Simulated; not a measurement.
# C3H9Ga: the cost of one run

Method: DFT PBE0, Gaussian basis def2-TZVPP, and further levels as typed in the inputs.

### Step 1. Starting point

Bond lengths: Ga1–C2 1.897 Å, C2–H3 1.109 Å, C2–H4 1.106 Å, C2–H5 1.139 Å, Ga1–C6 1.976 Å, C6–H7 1.091 Å, C6–H8 1.106 Å, C6–H9 1.083 Å, Ga1–C10 2.010 Å, C10–H11 1.054 Å, C10–H12 1.120 Å, C10–H13 1.074 Å. Angles (14 of 21 angles, heavy atoms first): C2–Ga1–C6 121.8°, C2–Ga1–C10 120.2°, C6–Ga1–C10 118.0°, Ga1–C2–H3 110.6°, Ga1–C2–H4 111.0°, Ga1–C2–H5 111.1°, Ga1–C6–H7 107.0°, Ga1–C6–H8 110.0°, Ga1–C6–H9 111.3°, Ga1–C10–H11 106.5°, Ga1–C10–H12 109.7°, Ga1–C10–H13 109.8°, H3–C2–H4 106.5°, H3–C2–H5 106.9°.

As a file:

```xyz
13

Ga    0.0358    0.0087    0.0019
C     1.9327   -0.0056   -0.0071
H     2.3283   -0.0125    1.0291
H     2.3205   -0.9183   -0.4973
H     2.3476    0.9262   -0.5140
C    -0.9931    1.6951   -0.0309
H    -1.1454    1.9958    1.0063
H    -0.3966    2.4935   -0.5103
H    -1.9580    1.5575   -0.5025
C    -0.9882   -1.7214   -0.0046
H    -1.1501   -1.9783    1.0051
H    -1.9500   -1.5878   -0.5634
H    -0.4110   -2.4843   -0.4925
```

### Step 2. Relaxing the atoms: C3H9Ga

Contents of input.yaml:

```yaml
relax:
  f_tol: 0.001
  max_steps: 200
crystal:
  periodic: [false, false, false]
  atoms:
    - { symbol: Ga, position_ang: [0.03577, 0.00873, 0.00193] }
    - { symbol: C, position_ang: [1.93273, -0.00555, -0.0071] }
    - { symbol: H, position_ang: [2.32835, -0.01254, 1.02912] }
    - { symbol: H, position_ang: [2.32046, -0.91828, -0.49731] }
    - { symbol: H, position_ang: [2.34763, 0.9262, -0.514] }
    - { symbol: C, position_ang: [-0.99309, 1.69511, -0.03093] }
    - { symbol: H, position_ang: [-1.14535, 1.99576, 1.0063] }
    - { symbol: H, position_ang: [-0.39664, 2.49351, -0.51027] }
    - { symbol: H, position_ang: [-1.95795, 1.55752, -0.5025] }
    - { symbol: C, position_ang: [-0.98821, -1.7214, -0.0046] }
    - { symbol: H, position_ang: [-1.1501, -1.97826, 1.00512] }
    - { symbol: H, position_ang: [-1.95001, -1.58785, -0.56338] }
    - { symbol: H, position_ang: [-0.411, -2.48426, -0.49252] }
basis:
  gaussian: { orbitals: def2-TZVPP }
hamiltonian:
  xc: pbe0
```

Run with:

```console
$ dft run input.yaml --threads 8 --pin off --max-ram 24576MiB --backend cpu --events-out ev --progress --plain --runs-dir out
```

**Question.** How long does this run take on 8 threads of Intel Xeon 6975P-C (Granite Rapids), shared host, and how much memory does it need?

About 77 s, with a peak of 0.91 GiB.
